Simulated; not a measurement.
# VCuS2 (NaFeO2 type): one cell, many starting occupations (series 2), part 3 of 4

DFT+U has many self-consistent solutions. How far apart do the states of VCuS2 (NaFeO2 type) lie when only the starting occupations change? Cell and atoms stay fixed. The cell was built by placing the elements on the sites of a structure type; the runs don't test whether it is the stable form.

DFT PBE+U (U = 7 eV, J = 0.9 eV on V d), plane waves, PAW.

### 4 Random orbitals: single harmonics, second filling

The input, input.yaml:

```yaml
crystal:
  lattice:
    - [1.79370813, 1.03559787, 6.51184499]
    - [-1.79370813, 1.03559787, 6.51184499]
    - [0.0, -2.07119574, 6.51184499]
  atoms:
    - { symbol: Cu, position: [0.5, 0.5, 0.5] }
    - { symbol: V, position: [0.0, 0.0, 0.0], spin: 0.3 }
    - { symbol: S, position: [0.2667, 0.2667, 0.2667] }
    - { symbol: S, position: [0.7333, 0.7333, 0.7333] }
basis:
  ecutwfc: 420
  ecutrho_ratio: 4
kpoints:
  mp_grid: { grid: [6, 6, 6] }
hamiltonian:
  xc: pbe
  hubbard:
    sites:
      - { site: 1, l: d, u: 7.0, j: 0.9, starting_ns: [{ spin: up, occupation_matrix: s1up }, { spin: down, occupation_matrix: s1down }] }
    occupation_matrices:
      s1up:
        matrix:
          - [0.97, 0.0, 0.0, 0.0, 0.0]
          - [0.0, 0.02, 0.0, 0.0, 0.0]
          - [0.0, 0.0, 0.02, 0.0, 0.0]
          - [0.0, 0.0, 0.0, 0.02, 0.0]
          - [0.0, 0.0, 0.0, 0.0, 0.02]
      s1down:
        matrix:
          - [0.02, 0.0, 0.0, 0.0, 0.0]
          - [0.0, 0.97, 0.0, 0.0, 0.0]
          - [0.0, 0.0, 0.02, 0.0, 0.0]
          - [0.0, 0.0, 0.0, 0.02, 0.0]
          - [0.0, 0.0, 0.0, 0.0, 0.02]
    ns_hold: until_converged
scf:
  occupations: { method: gaussian, width: 0.05 }
  lower_state_search: "off"
  max_iter: 150
output:
  forces: true
  stress: true
  eigenvalues: true
  populations: true
  hubbard: { sites: [{ site: 1, l: d }] }
magnetization:
  spin_polarized: true
```

The typed matrices put 0.97 on the chosen orbitals and 0.02 on the others, and are held until the SCF converges, then released.

Run with:

```
dft run input.yaml --threads 2 --pin off --max-ram 3072MiB --backend cpu --events-out ev --progress --plain --runs-dir out
```

Log:

```text
Warning: crystal.symmetry: narrowed to the stabiliser of the occupation matrices — unitary ops 12 → 4; lowered by the specified shell (site 1, l: d); largest admitted image defect 8.9e-16, smallest excluded 7.1e-1 — at a splitting's scale: the group the occupation matrices' own texture admits
Warning: RAYON_NUM_THREADS=2 ignored (pool sized by the plan → 2); use --threads N
basis.fft_grid_basis auto: the FFT boxes are laid along the combinations [[1, 0, -1], [0, 1, -1], [0, 0, 1]] of the cell's own vectors, 3.587, 3.587 and 6.833 Å long. The dense box has 24×24×48 points. Along the cell's own vectors, as sized, it would have 48×48×48, 4.00 times as many. Of the 12 symmetry operations that the crystal satisfies within crystal.symmetry.tolerance (time reversal apart; of a slab, those that keep its plane) the dense box along the cell's own vectors carries 12, and the one as laid loses 8 of those. basis.fft_grid_basis: typed keeps the cell's own vectors: state it where this run's energies or levels are differenced outside the engine with another run's, or held beside a run that keeps those vectors.
Cu: projections on atomic orbitals take those of the free atom [Ne] 3s2 3p6 3d10 4s1, of charge +0.00 (hamiltonian.pseudopotentials.projection_atoms); the dataset's partial waves leave at most 2.0e-6 of an orbital's norm unspanned inside its sphere
V: projections on atomic orbitals take those of the free atom [Ne] 3s2 3p6 3d3 4s2, of charge +0.00 (hamiltonian.pseudopotentials.projection_atoms); the dataset's partial waves leave at most 5.8e-7 of an orbital's norm unspanned inside its sphere
S: projections on atomic orbitals take those of the free atom [Ne] 3s2 3p4, of charge +0.00 (hamiltonian.pseudopotentials.projection_atoms); the dataset's partial waves leave at most 1.6e-7 of an orbital's norm unspanned inside its sphere
Engine: dft, aarch64-unknown-linux-gnu
Pseudopotentials: kind: paw
Pseudopotential: Cu, paw, valence charge 19, recommended cutoff 420 eV (normal), Cu.paw
Pseudopotential: V, paw, valence charge 13, recommended cutoff 420 eV (normal), V.paw
Pseudopotential: S, paw, valence charge 6, recommended cutoff 420 eV (normal), S.paw
Functional definition: PBE
  parameter kappa = 0.804
  parameter beta = 0.06672455060314922
  exchange = pbe_x(kappa = kappa, mu = beta*pi^2/3)
  correlation = pbe_c(beta = beta)
Crystal: 4 atoms, lattice volume = 72.577 Å³
Basis set: ecut = 420 eV, 1419 PW (Γ), FFT grids on a1−a3, a2−a3, a3, exchange–correlation on 48×48×96 points (8 copies of the dense FFT grid, shifted against one another)
Bands: 27, of which v1, the nominal top of the filled ones, is band 22 counted from 1 (21 counted from 0)
Symmetry: 4 space group operations
k-points: 68 of 216
Non-local potential: Cu, projectors of the file, l = 0: 3, l = 1: 2, l = 2: 3, l = 3: 1
Non-local potential: V, projectors of the file, l = 0: 3, l = 1: 2, l = 2: 3, l = 3: 1
Non-local potential: S, projectors of the file, l = 0: 2, l = 1: 2, l = 2: 2
PAW form: soft (Blöchl's): semilocal exchange-correlation on the pseudo side does not see the compensation charge
PAW one-centre angular grid: Cu, 590 points (default); XC on 64 Gauss nodes
PAW one-centre angular grid: V, 590 points (default); XC on 64 Gauss nodes
PAW one-centre angular grid: S, 110 points (default); XC on 64 Gauss nodes
Initial density: superposition of atomic densities (chi_scale 0.1, normalization cell, long waves kept (reshape's long-wave potential 0.10 eV rms))
Starting moments: Σ|m| = 0.3 μB on 1 of 4 sites
Initial wavefunctions: pseudopotential atomic-orbital guess
Functional: x = pbe(κ = 0.804, μ = 0.2195149727645171), c = pbe(β = 0.06672455060314922)
SCF iter   1: F=—  HF=-11341.535758 eV  |F-HF|=—  |Δ(HF+E_count)|=         —  Δρ=2.69e-1 (↑2.57e-1 ↓2.69e-1)  dr2=3.00e2  dr2_m=4.46e-1  M=0.409 μB ∫|m|=1.023 μB  β_m=1.00  ethr=3.10e-3  ⟨swp⟩=5.2  Hψ=14610  notcnv=0
preconditioner: auto → Kerker (q_TF=auto, 2.510 Å⁻¹)  [metal: Δε(μ)=0.002 eV  Ē_g=5.843 eV  σ=0.050 eV  W_gap=0.02  n_scr=22 (ndim 8)  ℏωp=23.1 eV  f_vac=0.000  D(μ)=17.32/eV (n_scr^D=348)]
spin=Collinear: Kerker preconditioning applied to the charge; magnetization (m = ρ↑ − ρ↓) channel mixes plain (no charge-response kernel on spin).
SCF iter   2: F=—  HF=-11352.285032 eV  |F-HF|=—  |Δ(HF+E_count)|=    1.07e1  Δρ=1.54e-1 (↑1.47e-1 ↓1.54e-1)  dr2=4.01e1  dr2_m=1.12e-1  M=0.099 μB ∫|m|=1.025 μB  β_m=0.30  ethr=3.10e-3  ⟨swp⟩=4.4  Hψ=13021  notcnv=0  defer=1
SCF iter   3: F=—  HF=-11340.158403 eV  |F-HF|=—  |Δ(HF+E_count)|=    1.21e1  Δρ=8.32e-2 (↑8.16e-2 ↓8.32e-2)  dr2=1.27e1  dr2_m=1.04e-1  M=0.007 μB ∫|m|=1.033 μB  β_m=0.30  ethr=3.10e-3  ⟨swp⟩=3.1  Hψ=10398  notcnv=0  defer=115
SCF iter   4: F=—  HF=-11337.751520 eV  |F-HF|=—  |Δ(HF+E_count)|=    2.41e0  Δρ=3.07e-2 (↑3.07e-2 ↓2.69e-2)  dr2=1.66e0  dr2_m=7.74e-2  M=0.002 μB ∫|m|=1.006 μB  β_m=0.30  ethr=3.10e-3  ⟨swp⟩=3.4  Hψ=9660  notcnv=0  defer=114
SCF iter   5: F=—  HF=-11337.624446 eV  |F-HF|=—  |Δ(HF+E_count)|=   1.27e-1  Δρ=3.16e-2 (↑2.92e-2 ↓3.16e-2)  dr2=1.59e0  dr2_m=4.38e-2  M=0.000 μB ∫|m|=1.011 μB  β_m=0.30  ethr=3.10e-3  ⟨swp⟩=2.1  Hψ=8320  notcnv=0  defer=122
SCF iter   6: F=—  HF=-11337.331491 eV  |F-HF|=—  |Δ(HF+E_count)|=   2.93e-1  Δρ=1.22e-2 (↑8.38e-3 ↓1.22e-2)  dr2=1.91e-1  dr2_m=2.67e-2  M=0.000 μB ∫|m|=1.009 μB  β_m=0.30  ethr=3.10e-3  ⟨swp⟩=2.0  Hψ=6155  notcnv=0  defer=128
SCF iter   7: F=—  HF=-11337.327527 eV  |F-HF|=—  |Δ(HF+E_count)|=   3.96e-3  Δρ=8.96e-3 (↑8.96e-3 ↓6.26e-3)  dr2=1.26e-1  dr2_m=1.26e-2  M=0.000 μB ∫|m|=1.022 μB  β_m=0.30  ethr=4.35e-4  ⟨swp⟩=2.7  Hψ=7626  notcnv=0  defer=129
SCF iter   8: F=—  HF=-11337.307961 eV  |F-HF|=—  |Δ(HF+E_count)|=   1.96e-2  Δρ=4.46e-3 (↑4.46e-3 ↓4.37e-3)  dr2=1.51e-2  dr2_m=8.22e-3  M=0.000 μB ∫|m|=1.019 μB  β_m=0.30  ethr=2.87e-4  ⟨swp⟩=2.7  Hψ=6488  notcnv=0  defer=130
Mixer restart at iter 8: flushing history
spin-set hold released at iteration 8 (site moments contracting): the magnetisation degrees of freedom join the quasi-Newton model from the next iteration; the mixer history was flushed
SCF iter   9: F=—  HF=-11337.317688 eV  |F-HF|=—  |Δ(HF+E_count)|=   9.73e-3  Δρ=3.38e-3 (↑3.38e-3 ↓3.31e-3)  dr2=1.07e-2  dr2_m=4.54e-3  M=0.000 μB ∫|m|=1.021 μB  β_m=0.65  ethr=3.43e-5  ⟨swp⟩=1.1  Hψ=4560  notcnv=0  defer=129
[... 46 lines left out ...]
SCF iter  55: F=—  HF=-11339.099855 eV  |F-HF|=—  |Δ(HF+E_count)|=   6.08e-4  Δρ=4.04e-4 (↑4.04e-4 ↓5.79e-5)  dr2=3.54e-5  dr2_m=2.89e-5  M=0.000 μB ∫|m|=1.052 μB  ethr=2.65e-11  ⟨swp⟩=6.8  Hψ=21873  notcnv=0
Mixer restart at iter 55: flushing history
iteration 55: the SCF's residuals had fallen too slowly under its mixing. It goes on by minimising its free energy, and can end on another state than longer mixing would; under `scf.algorithm: density_mixing` no SCF does so, but by `scf.convergence.dm_fallback`
SCF iter  56: F=—  HF=-11339.101879 eV  |F-HF|=—  |Δ(HF+E_count)|=   2.02e-3  Δρ=2.23e-4 (↑2.23e-4 ↓2.22e-4)  dr2=3.66e-5  dr2_m=1.72e-5  M=0.000 μB ∫|m|=1.049 μB  ethr=2.65e-11  ⟨swp⟩=4.7  Hψ=30849  notcnv=0
SCF iter  57: F=—  HF=-11339.104495 eV  |F-HF|=—  |Δ(HF+E_count)|=   2.62e-3  Δρ=1.54e-4 (↑1.54e-4 ↓1.44e-4)  dr2=3.31e-5  dr2_m=6.81e-6  M=0.000 μB ∫|m|=1.050 μB  ethr=2.65e-11  ⟨swp⟩=5.1  Hψ=22108  notcnv=0
SCF iter  58: F=—  HF=-11339.104520 eV  |F-HF|=—  |Δ(HF+E_count)|=   2.49e-5  Δρ=3.85e-5 (↑3.85e-5 ↓3.21e-5)  dr2=3.91e-6  dr2_m=1.56e-7  M=0.000 μB ∫|m|=1.048 μB  ethr=2.65e-11  ⟨swp⟩=3.5  Hψ=18111  notcnv=0
SCF iter  59: F=—  HF=-11339.104520 eV  |F-HF|=—  |Δ(HF+E_count)|=   2.14e-7  Δρ=1.35e-5 (↑1.35e-5 ↓9.75e-6)  dr2=2.03e-7  dr2_m=1.80e-8  M=0.000 μB ∫|m|=1.048 μB  ethr=2.65e-11  ⟨swp⟩=2.2  Hψ=14345  notcnv=0
SCF iter  60: F=—  HF=-11339.104523 eV  |F-HF|=—  |Δ(HF+E_count)|=   3.25e-6  Δρ=1.17e-5 (↑1.17e-5 ↓1.00e-5)  dr2=1.86e-7  dr2_m=1.52e-8  M=0.000 μB ∫|m|=1.047 μB  ethr=2.65e-11  ⟨swp⟩=3.2  Hψ=15816  notcnv=0
SCF iter  61: F=—  HF=-11339.104524 eV  |F-HF|=—  |Δ(HF+E_count)|=   1.10e-6  Δρ=4.87e-6 (↑4.87e-6 ↓4.24e-6)  dr2=4.07e-8  dr2_m=1.09e-9  M=0.000 μB ∫|m|=1.047 μB  ethr=2.65e-11  ⟨swp⟩=3.7  Hψ=16852  notcnv=0
SCF iter  62: F=-11339.104524 eV  HF=-11339.104524 eV  |F-HF|=4.01e-9  |Δ(HF+E_count)|=   8.18e-9  Δρ=9.41e-7 (↑9.41e-7 ↓6.83e-7)  dr2=4.83e-9  dr2_m=8.18e-11  M=0.000 μB ∫|m|=1.047 μB  ethr=2.65e-11  ⟨swp⟩=2.1  Hψ=11135  notcnv=0
SCF iter  63: F=-11339.104524 eV  HF=-11339.104524 eV  |F-HF|=4.01e-9  |Δ(HF+E_count)|=    0.00e0  Δρ=9.41e-7 (↑9.41e-7 ↓6.83e-7)  dr2=4.83e-9  dr2_m=8.18e-11  M=0.000 μB ∫|m|=1.047 μB  ethr=1.10e-11  ⟨swp⟩=2.0  Hψ=11021  notcnv=0
WARN: the net moment that the starting moments add up to was not kept: the SCF closed with a net magnetisation of 0.0e0 μB in size, at most 0.1 of the 0.3 μB that the starting moments add up to as vectors. Its absolute magnetisation is 1.1e0 μB, where they sum to 0.3 μB in size (1 site): that figure counts also what cancels out within the cell. The system's net moment may be that small; this SCF shows only that its start led to no larger one. To try another start: change the starting moments (crystal.atoms[].spin, magnetization.per_species, magnetization.initial_magnetization, or on a non-collinear deck that types none of these the spinor_matrix: blocks that start its atoms; where the total moment is fixed, keep their sum and leave initial_magnetization as it is; typed ones take the place of any that the run laid by itself, positive ones on a crystal's lanthanoids without a Hubbard term where scf.initial_density.shell_occupations: [] is typed); see also scf.mixing.spin_hold.
WARN: hamiltonian.hubbard: on 2 of 2 specified blocks the occupation matrix of this SCF's result fails the test of the specified filling. At site 1 ↑ (sites count from 0 in the list of atoms of the cell that this SCF solves) the least filled combination of the orbitals specified full has occupation 0.593, and the fullest combination of the orbitals specified empty has occupation 0.466; the filling counts as kept where the first is at least 0.75 and exceeds the second by more than 0.25. The same holds at site 1 ↓. The state of this SCF's result may not hold the specified filling, though these bounds can also misjudge a state that does. This warning does not say which state is lower in energy, or whether the specified filling is a self-consistent state at all; see hamiltonian.hubbard.sites[].starting_ns, Limitations, and scf.initial_density.shell_occupations in the input reference
SCF 1 converged in 63 iterations: F = -11339.104524 eV  dr2 = 4.83e-9
SCF converged after 63 iterations
Stability not told: the SCF's own minimisation came to no verdict on its close; the lowest value that the minimisation read is 3.8e-2 (residual 9.1e-4): no lower mode is shown, and none is ruled out
Magnetization: 0.0000 μB (22.0000 up, 22.0000 down)
Absolute magnetization: 1.2935 μB (∫|ρ↑−ρ↓|, with the PAW one-centre terms)
Spin contamination: 1.0096 ħ² per cell (⟨S²⟩ above its minimum at these occupations)
Per-site moments (μB) at R_I (Å): [(0.00020837448753961954, 1.174630797467061), (0.0020011810223715966, 1.0090934701307772), (-0.0011184040939407765, 1.0090934701307772), (-0.0011184040939407204, 1.0090934701307772)]
Free energy (F): -11339.104524 eV
Harris-Foulkes:  -11339.104524 eV  (|F-HF|=4.01e-9)
Internal energy: -11339.104524 eV  (E = F + TS)
E sigma→0 (E₀):  -11339.104524 eV
Fermi energy:    9.351295 eV
--- Per-component energies (eV) ---
  E_band       = -709.105320
  E_kinetic    = 846.746545
  E_local      = -6961.571526  (includes V_loc(G=0)·N_el)
  E_nonlocal   = 424.414670
  E_hartree    = 3065.174357
  E_xc         = -409.312255
  E_vxc        = -449.034859  (∫ρ·V_xc dr)
  E_hubbard    = 2.707620  (on-site DFT+U / exact-exchange correction)
  E_vhub       = -5.018277  (the Hubbard potential's part of the band-sum identity)
  E_paw        = -3995.850297  (= ΣΔE_a)
  E_vpaw       = -694.990776  (= ΣTr[D̂ρ^β])
  E_aug_tail   = 0.000539  (compensation charges beyond the density's cutoff)
  E_ewald      = -4311.414177
  E_smearing   = -0.000000  (= −TS)
  E_closure    = 0.000000  (closes the sum)
  Σ components = -11339.104524   (vs F -11339.104524, Δ=0.00e0)
--- DFT+U+J on-site energies (Liechtenstein; fll double counting; per corrected site; eV) ---
  site 1 (l=d): U=7.0000  J=0.9000  Tr N=3.4208  E_int=30.598133  E_dc=27.890513  E_U=2.707620
--- Specified on-site occupations, and those of the state reported ---
  electrons in the specified blocks: 2.1000 specified, 3.4208 found
  site 1 (l=d) ↓: largest change of an orbital's occupation 0.8105; electrons 1.0500 specified, 1.7089 found; spectral distance 0.4265
  site 1 (l=d) ↑: largest change of an orbital's occupation 0.6475; electrons 1.0500 specified, 1.7119 found; spectral distance 0.4256
--- Forces (eV/Å), atoms counted from 1 ---
  atom   1  Cu    -0.00000000     0.00000000     0.00000000
  atom   2  V     -0.00000000    -0.00000000     0.00000000
  atom   3  S     -0.00000000     0.41435668    -1.74037685
  atom   4  S      0.00000000    -0.41435668     1.74037685
  max |Σ_I F_I| component: 4.97e-28 eV/Å
--- Stress (GPa, compression-positive) ---
       -0.435444      -0.000000      -0.000000
       -0.000000       2.987231      -1.500153
       -0.000000      -1.500154      -2.440633
  P = ⅓ Tr σ = 0.0371 GPa (0.371 kbar)
--- Band table (eV; the first three rows and the last of 136) ---
  k-point 0 ↑: bands = ["-101.8493", "-59.2903", "-59.2898", "-59.2590", "-56.0744", "-30.5567", "-29.6321", "-29.4793", "-4.9632", "-3.4690", "2.4363", "5.0236", "5.6017", "6.3816", "7.4618", "7.6873", "7.7870", "7.8504", "7.8605", "7.9570", "8.1355", "8.1983", "10.4370", "11.2737", "11.2886", "12.8284", "13.2990"]
  k-point 1 ↑: bands = ["-101.8493", "-59.2903", "-59.2899", "-59.2591", "-56.0733", "-30.5592", "-29.6345", "-29.4855", "-4.6884", "-3.3676", "2.8049", "4.5612", "5.6279", "5.9644", "6.8933", "7.3004", "7.3854", "7.6959", "7.8599", "7.9186", "8.2015", "8.5888", "10.4603", "11.3603", "11.4917", "12.4144", "13.2976"]
  k-point 2 ↑: bands = ["-101.8493", "-59.2903", "-59.2900", "-59.2595", "-56.0716", "-30.5644", "-29.6393", "-29.4974", "-4.0109", "-3.2043", "3.2327", "4.2736", "4.7236", "5.7182", "6.4869", "6.6345", "6.6879", "7.6579", "7.9981", "8.0574", "8.2224", "8.5086", "10.3200", "11.1930", "11.3092", "13.4886", "13.7304"]
  k-point 67 ↓: bands = ["-101.8487", "-59.2901", "-59.2900", "-59.2575", "-56.0706", "-30.5280", "-29.6877", "-29.4452", "-4.8431", "-3.6738", "4.0425", "4.5743", "5.1521", "6.0306", "6.4251", "7.2461", "7.2831", "7.7460", "7.8535", "7.8556", "8.7193", "8.7801", "10.5900", "11.4821", "12.4947", "12.7308", "13.3044"]
Occupation matrices written to <dir>
--- Löwdin populations: 4 sites ---
  site symbol       q [e]    m [muB]
     0     Cu     18.4411     0.0003
     1      V     11.9579     0.0027
     2      S      6.6948    -0.0014
     3      S      6.6948    -0.0014
  spilling = 0.004805 (of n_electrons = 44.000000)
--- Occupation matrices: 1 shell (run DFT+U table (all-electron-ortho-atomic); ε = 1.20e-2) ---
  V1 d_3D: site group D3d (-3m)
  V1 d_3D up     Tr n = 1.7119  λ = 0.037 0.066 0.239 0.381 0.989  [xy 0.66 (T2g 1.00) Eg(1.00) | z2 0.42 (T2g 0.97) Eg(0.58) | yz 0.50 (Eg 0.97) Eg(0.99) | xz 0.66 (Eg 1.00) Eg(1.00) | z2 0.57 (T2g 1.00) A1g(0.57)]
  V1 d_3D dn     Tr n = 1.7089  λ = 0.034 0.067 0.234 0.385 0.988  [z2 0.66 (T2g 1.00) A1g(0.66) | x2-y2 0.52 (T2g 0.99) Eg(0.66) | yz 0.72 (Eg 0.99) Eg(0.99) | xz 0.62 (Eg 1.00) Eg(1.00) | xy 0.62 (T2g 1.00) Eg(1.00)]
  specified occupation → V1 d_3D up: matrix, ‖Δ‖_F = 0.9657, Tr Δ = -0.6619, displaced = 0.9105, d_λ = 0.4256; orbital distance = 0.9276
  specified occupation → V1 d_3D dn: matrix, ‖Δ‖_F = 0.9420, Tr Δ = -0.6589, displaced = 0.7563, d_λ = 0.4265; orbital distance = 1.1096
  Tr n, λ and their labels are of the run-group-symmetrised matrices; stabiliser: 4 of 24 elements of G0×{1,Θ} (closed), max defect 1.1e-15 at τ = 2.6e-3
```

It took 4 min on 2 threads of Arm Neoverse N1, shared host; peak memory 0.92 GiB.

End state: a gap on the mesh of 1.14 eV, pressure 0.0 GPa, no moment over 0.05 μB in any sphere, largest force component 1.74 eV/Å, 4 symmetry operations imposed. The program reports that the typed filling wasn't kept.

The shells' filling, with natural orbitals sorted by occupation:

| shell | channel | electrons | over 0.8 | 0.2 to 0.8 | under 0.2 |
| --- | --- | --- | --- | --- | --- |
| V 3d (atom 2) | up | 1.71 | 1 | 2 | 2 |
| V 3d (atom 2) | down | 1.71 | 1 | 2 | 2 |

(Part 3 of 4 ends here.)
